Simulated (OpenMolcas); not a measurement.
# [VH8O4F2]+ (cis-[VF2(H2O)4]+), step by step

We compute a series of 10 runs (ROHF/ANO-RCC-MB, CASSCF(2,5)/ANO-RCC-VDZP, CASPT2(2,5)/ANO-RCC-VDZP, SC-NEVPT2(2,5)/ANO-RCC-VDZP, MC-PDFT[ftPBE](2,5)/ANO-RCC-VDZP) of F2H8O4V. 

The results are computed with OpenMolcas 26.06.

## (1) The system as given

The species is [VH8O4F2]+ (15 atoms), meant as a triplet with charge +1. SMILES: `[OH2]->[V+](<-[OH2])(<-[OH2])(<-[OH2])([F])[F]`. The shape comes from GFN2-xTB, which is rough for such elements, and wasn't checked as a minimum. This is one conformer, not always the lowest.

Bond lengths: V1–F2 1.729 Å, V1–O3 2.079 Å, V1–F6 1.729 Å, V1–O7 2.073 Å, V1–O10 2.164 Å, V1–O13 2.164 Å, O3–H4 0.966 Å, O3–H5 0.966 Å, O7–H8 0.966 Å, O7–H9 0.966 Å, O10–H11 0.971 Å, O10–H12 0.971 Å, O13–H14 0.971 Å, O13–H15 0.971 Å. Some angles: F2–V1–O3 169.9°, F2–V1–F6 101.4°, F2–V1–O7 89.0°, F2–V1–O10 87.5°, F2–V1–O13 88.1°, O3–V1–F6 88.8°, O3–V1–O7 80.9°, O3–V1–O10 92.7°, O3–V1–O13 92.6°, F6–V1–O7 169.6°.

## (2) A single-point energy at ROHF/ANO-RCC-MB (DKH2) (run 1)

File step1.inp:

```
* F2H8O4V Hartree-Fock

&GATEWAY
 Coord
 15
 angstrom
 V        0.252890       0.004060       0.251030
 F        0.102140       0.149260       1.967050
 O        0.068100      -0.137700      -1.814940
 H        0.078550      -0.982880      -2.283270
 H        0.436780       0.527970      -2.410460
 F        1.967280      -0.122270       0.068480
 O       -1.810800       0.117590       0.096160
 H       -2.293020       0.954950       0.106710
 H       -2.398370      -0.560970       0.453990
 O        0.474980       2.155180       0.184490
 H        1.414070       2.323950       0.003510
 H        0.323590       2.470410       1.090560
 O        0.214530      -2.144980       0.500430
 H        0.046460      -2.304050       1.443590
 H        1.122820      -2.450530       0.342660
 Basis
 ANO-RCC-MB
 Group
 NoSym

&SEWARD

&SCF
 UHF
 Charge
 1
 Spin
 3
 PrOrbitals
 1 2

&RASSCF
 FileOrb
 $Project.UnaOrb
 Spin
 3
 Nactel
 2 0 0
 Inactive
 39
 Ras2
 2
 OutOrbitals
 Canonical
 OrbListing
 Nothing
```

The run is started by

```sh
$ export MOLCAS_MEM=1860
$ pymolcas step1.inp > step1.log
```

Output (excerpt; [...] marks lines left out):

```text
--- Start Module: gateway ---
[...]
--- Stop Module: gateway /rc=_RC_ALL_IS_WELL_ ---
[...]
      Basis functions           56
[...]
--- Start Module: scf ---
[...]
       Convergence after  21 Iterations
[...]
::    Total SCF energy                              -1451.2184820677
[...]
      Total spin, S                                     1.0029687213
[...]
--- Stop Module: scf /rc=_RC_ALL_IS_WELL_ ---
[...]
--- Start Module: rasscf ---
[...]
      Number of active orbitals                  2
[...]
      Spin quantum number                      1.0
[...]
      Active orbitals                            2
[...]
      Number of CSFs                             1
[...]
      Number of root(s) required                 1
[...]
      Convergence after  7 iterations
[...]
      printout of CI-coefficients larger than  0.05 for root  1
      energy=   -1451.216872
      conf/sym  11     Coeff  Weight
             1  uu   1.00000 1.00000
      Natural orbitals and occupation numbers for root  1
      sym 1:   1.000000   1.000000
      ************************************************************************************************************************
      *                                                    Final results                                                     *
[...]
::    RASSCF root number  1 Total energy:  -1451.21687241
[...]
      Total electronic charge=   80.000000
      Total            charge=    1.000000
[...]
      Dipole Moment (debye):
      Origin of the operator (angstrom)=    0.2117    0.0034    0.2091
                   X= -3.3308E+00               Y= -6.4165E-02               Z= -3.2640E+00           Total=  4.6639E+00
      Center of Charge (angstrom)
[...]
--- Stop Module: rasscf /rc=_RC_ALL_IS_WELL_ ---
[...]
```

It took 16 s on 1 thread of Arm Neoverse V1, shared host; peak memory 0.41 GiB.

## (3) The excited states at CASSCF(2,5)/ANO-RCC-VDZP (DKH2, RICD fitting, 10 states averaged) (run 2)

File step2.input:

```
* F2H8O4V CASSCF

&gateway
 coord
 15
 angstrom
 V        0.252890       0.004060       0.251030
 F        0.102140       0.149260       1.967050
 O        0.068100      -0.137700      -1.814940
 H        0.078550      -0.982880      -2.283270
 H        0.436780       0.527970      -2.410460
 F        1.967280      -0.122270       0.068480
 O       -1.810800       0.117590       0.096160
 H       -2.293020       0.954950       0.106710
 H       -2.398370      -0.560970       0.453990
 O        0.474980       2.155180       0.184490
 H        1.414070       2.323950       0.003510
 H        0.323590       2.470410       1.090560
 O        0.214530      -2.144980       0.500430
 H        0.046460      -2.304050       1.443590
 H        1.122820      -2.450530       0.342660
 basis=ANO-RCC-MB
 group=NoSym

&seward

&rasscf
 fileorb=$CurrDir/step1.RasOrb
 spin=3
 nactel=2 0 0
 inactive=39
 ras2=5
 ciroot=10 10 1
 orblisting=Nothing
>>> COPY $Project.RunFile RUNFIL1
>>> COPY $Project.RasOrb INPORB

&gateway
 coord
 15
 angstrom
 V        0.252890       0.004060       0.251030
 F        0.102140       0.149260       1.967050
 O        0.068100      -0.137700      -1.814940
 H        0.078550      -0.982880      -2.283270
 H        0.436780       0.527970      -2.410460
 F        1.967280      -0.122270       0.068480
 O       -1.810800       0.117590       0.096160
 H       -2.293020       0.954950       0.106710
 H       -2.398370      -0.560970       0.453990
 O        0.474980       2.155180       0.184490
 H        1.414070       2.323950       0.003510
 H        0.323590       2.470410       1.090560
 O        0.214530      -2.144980       0.500430
 H        0.046460      -2.304050       1.443590
 H        1.122820      -2.450530       0.342660
 basis=ANO-RCC-VDZP
 group=NoSym
 ricd

&seward
>>> COPY $Project.RunFile RUNFIL2

&expbas

&rasscf
 fileorb=$Project.ExpOrb
 spin=3
 nactel=2 0 0
 inactive=39
 ras2=5
 ciroot=10 10 1
 orblisting=Nothing
```

The run is started by

```sh
$ export MOLCAS_MEM=1860
$ pymolcas step2.input > step2.log
```

Output:

```text
--- Start Module: gateway ---

                                              &GATEWAY

                       available to each process: 1.9 GB of memory, 1 thread

++    Symmetry information:
      ---------------------

                    Character Table for C1

                             E
                    a        1  x, y, xy, Rz, z, xz, Ry, yz, Rx, I
--

++    Basis set information:
      ----------------------

      Basis set label: V.ANO-RCC...4S3P1D.

      Electronic valence basis set:
      ------------------
      Associated Effective Charge  23.000000 au
      Associated Actual Charge     23.000000 au
      Nuclear Model: Point charge

      Shell  nPrim  nBasis  Cartesian Spherical Contaminant
         s      21       4        X
         p      15       3        X
         d      10       1                 X

      Basis set label: F.ANO-RCC...2S1P.

      Electronic valence basis set:
      ------------------
      Associated Effective Charge   9.000000 au
      Associated Actual Charge      9.000000 au
      Nuclear Model: Point charge

      Shell  nPrim  nBasis  Cartesian Spherical Contaminant
         s      14       2        X
         p       9       1        X

      Basis set label: O.ANO-RCC...2S1P.

      Electronic valence basis set:
      ------------------
      Associated Effective Charge   8.000000 au
      Associated Actual Charge      8.000000 au
      Nuclear Model: Point charge

      Shell  nPrim  nBasis  Cartesian Spherical Contaminant
         s      14       2        X
         p       9       1        X

      Basis set label: H.ANO-RCC...1S.

      Electronic valence basis set:
      ------------------
      Associated Effective Charge   1.000000 au
      Associated Actual Charge      1.000000 au
      Nuclear Model: Point charge

      Shell  nPrim  nBasis  Cartesian Spherical Contaminant
         s       8       1        X

      Basis set label: F.ANO-RCC...2S1P.

      Electronic valence basis set:
      ------------------
      Associated Effective Charge   9.000000 au
      Associated Actual Charge      9.000000 au
      Nuclear Model: Point charge

      Shell  nPrim  nBasis  Cartesian Spherical Contaminant
         s      14       2        X
         p       9       1        X

      Basis set label: O.ANO-RCC...2S1P.

      Electronic valence basis set:
      ------------------
      Associated Effective Charge   8.000000 au
      Associated Actual Charge      8.000000 au
      Nuclear Model: Point charge

      Shell  nPrim  nBasis  Cartesian Spherical Contaminant
         s      14       2        X
         p       9       1        X

      Basis set label: H.ANO-RCC...1S.

      Electronic valence basis set:
      ------------------
      Associated Effective Charge   1.000000 au
      Associated Actual Charge      1.000000 au
      Nuclear Model: Point charge

      Shell  nPrim  nBasis  Cartesian Spherical Contaminant
         s       8       1        X

      Basis set label: O.ANO-RCC...2S1P.

      Electronic valence basis set:
      ------------------
      Associated Effective Charge   8.000000 au
      Associated Actual Charge      8.000000 au
      Nuclear Model: Point charge

      Shell  nPrim  nBasis  Cartesian Spherical Contaminant
         s      14       2        X
         p       9       1        X

      Basis set label: H.ANO-RCC...1S.

      Electronic valence basis set:
      ------------------
      Associated Effective Charge   1.000000 au
      Associated Actual Charge      1.000000 au
      Nuclear Model: Point charge

      Shell  nPrim  nBasis  Cartesian Spherical Contaminant
         s       8       1        X

      Basis set label: O.ANO-RCC...2S1P.

      Electronic valence basis set:
      ------------------
      Associated Effective Charge   8.000000 au
      Associated Actual Charge      8.000000 au
      Nuclear Model: Point charge

      Shell  nPrim  nBasis  Cartesian Spherical Contaminant
         s      14       2        X
         p       9       1        X

      Basis set label: H.ANO-RCC...1S.

      Electronic valence basis set:
      ------------------
      Associated Effective Charge   1.000000 au
      Associated Actual Charge      1.000000 au
      Nuclear Model: Point charge

      Shell  nPrim  nBasis  Cartesian Spherical Contaminant
         s       8       1        X
--

++    Molecular structure info:
      -------------------------

                    ************************************************
                    **** Cartesian Coordinates / bohr, angstrom ****
                    ************************************************

     Center  Label                x              y              z                     x              y              z
        1      V1               0.477893       0.007672       0.474378              0.252890       0.004060       0.251030
        2      F2               0.193017       0.282061       3.717186              0.102140       0.149260       1.967050
        3      O3               0.128690      -0.260215      -3.429740              0.068100      -0.137700      -1.814940
[... 11 lines of this table left out ...]
       15      H15              2.121822      -4.630831       0.647534              1.122820      -2.450530       0.342660

                    ***************************************
                    *    InterNuclear Distances / bohr    *
                    ***************************************

[... 204 lines left out ...]
      Convergence after 12 iterations
[... 12 lines left out ...]
      conf/sym  11111     Coeff  Weight
[... 14 lines left out ...]
      printout of CI-coefficients larger than  0.05 for root  3
[... 10 lines left out ...]
      energy=   -1451.137465
[... 11 lines left out ...]
      conf/sym  11111     Coeff  Weight
[... 17 lines left out ...]
      printout of CI-coefficients larger than  0.05 for root  7
[... 9 lines left out ...]
      energy=   -1451.067708
[... 9 lines left out ...]
      conf/sym  11111     Coeff  Weight
[... 17 lines left out ...]
      Natural orbitals and occupation numbers for root  1
[... 11 lines left out ...]
      Natural orbitals and occupation numbers for root  5
[... 11 lines left out ...]
      Natural orbitals and occupation numbers for root  9
[... 13 lines left out ...]
      RASSCF energy for state 10                  -1451.00403704
[... 14 lines left out ...]
::    RASSCF root number  3 Total energy:  -1451.18161725
[... 3 lines left out ...]
::    RASSCF root number  7 Total energy:  -1451.07255354
[... 3 lines left out ...]
      Von Neumann Entropy (Root   1) =  1.08249
[... 243 lines left out ...]
      Von Neumann Entropy (Root   3) =  1.04493
[... 243 lines left out ...]
      Von Neumann Entropy (Root   5) =  1.78340
[... 243 lines left out ...]
      Von Neumann Entropy (Root   7) =  1.83358
[... 243 lines left out ...]
      Von Neumann Entropy (Root   9) =  1.01968
[... 246 lines left out ...]
      Natural orbitals for root   1 are written to the RASORB.1 file
[... 3 lines left out ...]
      Natural orbitals for root   5 are written to the RASORB.5 file
[... 3 lines left out ...]
      Natural orbitals for root   9 are written to the RASORB.9 file
[... 3 lines left out ...]
      Spin density orbitals for root   3 are written to the SPDORB.3 file
[... 3 lines left out ...]
      Spin density orbitals for root   7 are written to the SPDORB.7 file
[... 340 lines left out ...]
      Nuclear repulsion energy =  623.92275780
[... 86 lines left out ...]
      Note: transformation to natural orbitals
[... 11 lines left out ...]
      printout of CI-coefficients larger than  0.05 for root  2
[... 9 lines left out ...]
      energy=   -1451.704851
[... 9 lines left out ...]
      conf/sym  11111     Coeff  Weight
[... 17 lines left out ...]
      printout of CI-coefficients larger than  0.05 for root  6
[... 9 lines left out ...]
      energy=   -1451.597391
[... 9 lines left out ...]
      conf/sym  11111     Coeff  Weight
[... 15 lines left out ...]
      printout of CI-coefficients larger than  0.05 for root 10
[... 12 lines left out ...]
      Natural orbitals and occupation numbers for root  2
[... 11 lines left out ...]
      Natural orbitals and occupation numbers for root  6
[... 11 lines left out ...]
      Natural orbitals and occupation numbers for root 10
[... 20 lines left out ...]
      Final state energy(ies):
[... 5 lines left out ...]
::    RASSCF root number  4 Total energy:  -1451.65689622
[... 3 lines left out ...]
::    RASSCF root number  8 Total energy:  -1451.59605184
[... 36 lines left out ...]
      Dipole Moment (debye):
[... 243 lines left out ...]
      Dipole Moment (debye):
[... 243 lines left out ...]
      Dipole Moment (debye):
[... 243 lines left out ...]
      Dipole Moment (debye):
[... 244 lines left out ...]
      Dipole Moment (debye):
[... 86 lines left out ...]

--

      Von Neumann Entropy (Root  10) =  1.13868

      Mulliken population analysis for root number: 10
      -----------------------------------------------

++    Molecular charges:
      ------------------

      Mulliken charges per centre
      ---------------------------

                V1      F2      O3      H4      H5      F6      O7      H8      H9      O10     H11     H12
      Total   20.9498  9.7088  8.2785  0.8289  0.8261  9.7091  8.2785  0.8293  0.8275  8.3247  0.7786  0.7783

      N-E      2.0502 -0.7088 -0.2785  0.1711  0.1739 -0.7091 -0.2785  0.1707  0.1725 -0.3247  0.2214  0.2217

                O13     H14     H15
      Total    8.3250  0.7786  0.7781

      N-E     -0.3250  0.2214  0.2219

      Total electronic charge=   80.000000

      Total            charge=    1.000000
--

      Expectation values of various properties for root number: 10
      -----------------------------------------------------------

++    Molecular properties:
      ---------------------

      Charge (e):
                      =    1.0000
      Dipole Moment (debye):
      Origin of the operator (angstrom)=    0.2117    0.0034    0.2091
                   X= -4.3308E+00               Y= -7.1472E-02               Z= -4.2446E+00           Total=  6.0645E+00
      Center of Charge (angstrom)
                     X=   -0.68999050               Y=   -0.01152698               Z=   -0.67460319
      Quadrupole Moment (debye*angstrom):
      Origin of the operator (angstrom)=    0.2117    0.0034    0.2091
                  XX= -4.1056E+01              XY=  9.4586E-01              XZ= -2.9327E+00              YY= -2.6018E+01
                  YZ= -1.0636E+00              ZZ= -4.1120E+01
      In traceless form (debye*angstrom)
                  XX= -7.4870E+00              XY=  1.4188E+00              XZ= -4.3990E+00              YY=  1.5070E+01
                  YZ= -1.5955E+00              ZZ= -7.5826E+00
--

      Mulliken spin population analysis for root number: 10
      ---------------------------------------------------

++    Molecular charges:
      ------------------

      Mulliken spin population per centre
      ---------------------------

                V1      F2      O3      H4      H5      F6      O7      H8      H9      O10     H11     H12
      Total    1.8389  0.0663  0.0130  0.0001  0.0001  0.0664  0.0133  0.0002  0.0001  0.0010 -0.0001 -0.0001

                O13     H14     H15
      Total    0.0010 -0.0001 -0.0001

      Total electronic spin=    2.000000
--

      LoProp population analysis for root number: 10
      -----------------------------------------------

++    LoProp analysis:
      ----------------

++    Static properties:
      ------------------

      LoProp Charges per center

                   V1       F2       O3       H4       H5       F6       O7       H8       H9       O10
      Nuclear     23.0000   9.0000   8.0000   1.0000   1.0000   9.0000   8.0000   1.0000   1.0000   8.0000
      Electronic -20.9763  -9.7229  -8.6892  -0.6100  -0.6097  -9.7232  -8.6894  -0.6094  -0.6093  -8.6613

      Total        2.0237  -0.7229  -0.6892   0.3900   0.3903  -0.7232  -0.6894   0.3906   0.3907  -0.6613

                   H11      H12      O13      H14      H15
      Nuclear      1.0000   1.0000   8.0000   1.0000   1.0000
      Electronic  -0.6100  -0.6090  -8.6614  -0.6100  -0.6089

      Total        0.3900   0.3910  -0.6614   0.3900   0.3911
--

      Natural Bond Order analysis for root number: 10

++    Natural Bond Order analysis
      ---------------------------
      Based on LoProp computed density
      -------------------------------------------------------------------------------------
      Atom A       Atom B       Bond Order
      -------------------------------------------------------------------------------------
      NBO located      0.958 non-bonded electrons on atom V1
      NBO located      0.981 non-bonded electrons on atom V1
      NBO located      0.984 non-bonded electrons on atom V1
      NBO located      0.998 non-bonded electrons on atom V1
      NBO located      0.998 non-bonded electrons on atom V1
      NBO located      1.000 non-bonded electrons on atom V1
      NBO located      1.000 non-bonded electrons on atom V1
      NBO located      1.000 non-bonded electrons on atom V1
      NBO located      1.000 non-bonded electrons on atom V1
      NBO located      1.016 non-bonded electrons on atom F2
      NBO located      1.000 non-bonded electrons on atom F2
      NBO located      0.984 non-bonded electrons on atom F2
      NBO located      0.979 non-bonded electrons on atom F2
      NBO located      0.998 non-bonded electrons on atom O3
      NBO located      1.016 non-bonded electrons on atom F6
      NBO located      1.000 non-bonded electrons on atom F6
      NBO located      0.984 non-bonded electrons on atom F6
      NBO located      0.979 non-bonded electrons on atom F6
      NBO located      0.998 non-bonded electrons on atom O7
      NBO located      0.998 non-bonded electrons on atom O10
      NBO located      0.998 non-bonded electrons on atom O13
      The remaining   22.001 electrons are to be considered as diffuse
--

--

      Average orbitals are written to the RASORB file
      Natural orbitals for root   1 are written to the RASORB.1 file
      Natural orbitals for root   2 are written to the RASORB.2 file
      Natural orbitals for root   3 are written to the RASORB.3 file
      Natural orbitals for root   4 are written to the RASORB.4 file
      Natural orbitals for root   5 are written to the RASORB.5 file
      Natural orbitals for root   6 are written to the RASORB.6 file
      Natural orbitals for root   7 are written to the RASORB.7 file
      Natural orbitals for root   8 are written to the RASORB.8 file
      Natural orbitals for root   9 are written to the RASORB.9 file
      Natural orbitals for root  10 are written to the RASORB.10 file
      Spin density orbitals for root   1 are written to the SPDORB.1 file
      Spin density orbitals for root   2 are written to the SPDORB.2 file
      Spin density orbitals for root   3 are written to the SPDORB.3 file
      Spin density orbitals for root   4 are written to the SPDORB.4 file
      Spin density orbitals for root   5 are written to the SPDORB.5 file
      Spin density orbitals for root   6 are written to the SPDORB.6 file
      Spin density orbitals for root   7 are written to the SPDORB.7 file
      Spin density orbitals for root   8 are written to the SPDORB.8 file
      Spin density orbitals for root   9 are written to the SPDORB.9 file
      Spin density orbitals for root  10 are written to the SPDORB.10 file

--- Stop Module: rasscf /rc=_RC_ALL_IS_WELL_ ---
           step2.rasscf.molden.7 step2.rasscf.molden.8 step2.rasscf.molden.9 step2.rasscf.molden.10 step2.LoProp.molden step2.RasOrb step2.RasOrb.1 step2.RasOrb.2 step2.RasOrb.3
           step2.RasOrb.4 step2.RasOrb.5 step2.RasOrb.6 step2.RasOrb.7 step2.RasOrb.8 step2.RasOrb.9 step2.RasOrb.10 step2.rasscf.h5 step2.SpdOrb.1 step2.SpdOrb.2 step2.SpdOrb.3
           step2.SpdOrb.4 step2.SpdOrb.5 step2.SpdOrb.6 step2.SpdOrb.7 step2.SpdOrb.8 step2.SpdOrb.9 step2.SpdOrb.10 xmldump
--- Module rasscf spent 32 seconds ---

.##################.
.# Happy landing! #.
.##################.

    Timing: Wall=66.28 User=62.86 System=3.34
```

Run time: 67 s. Hardware: 1 thread of Arm Neoverse V1, shared host; peak memory 0.41 GiB.

The roots found:

```
excited state  energy (eV)
            1        0.543
            2        0.607
            3        1.912
            4        1.952
            5        2.123
            6        3.532
            7        3.568
            8        4.057
            9        4.958
```

Runs 3 to 9 aren't shown in full; the table further down has their settings and results.

(Part 1 of 2 ends here.)
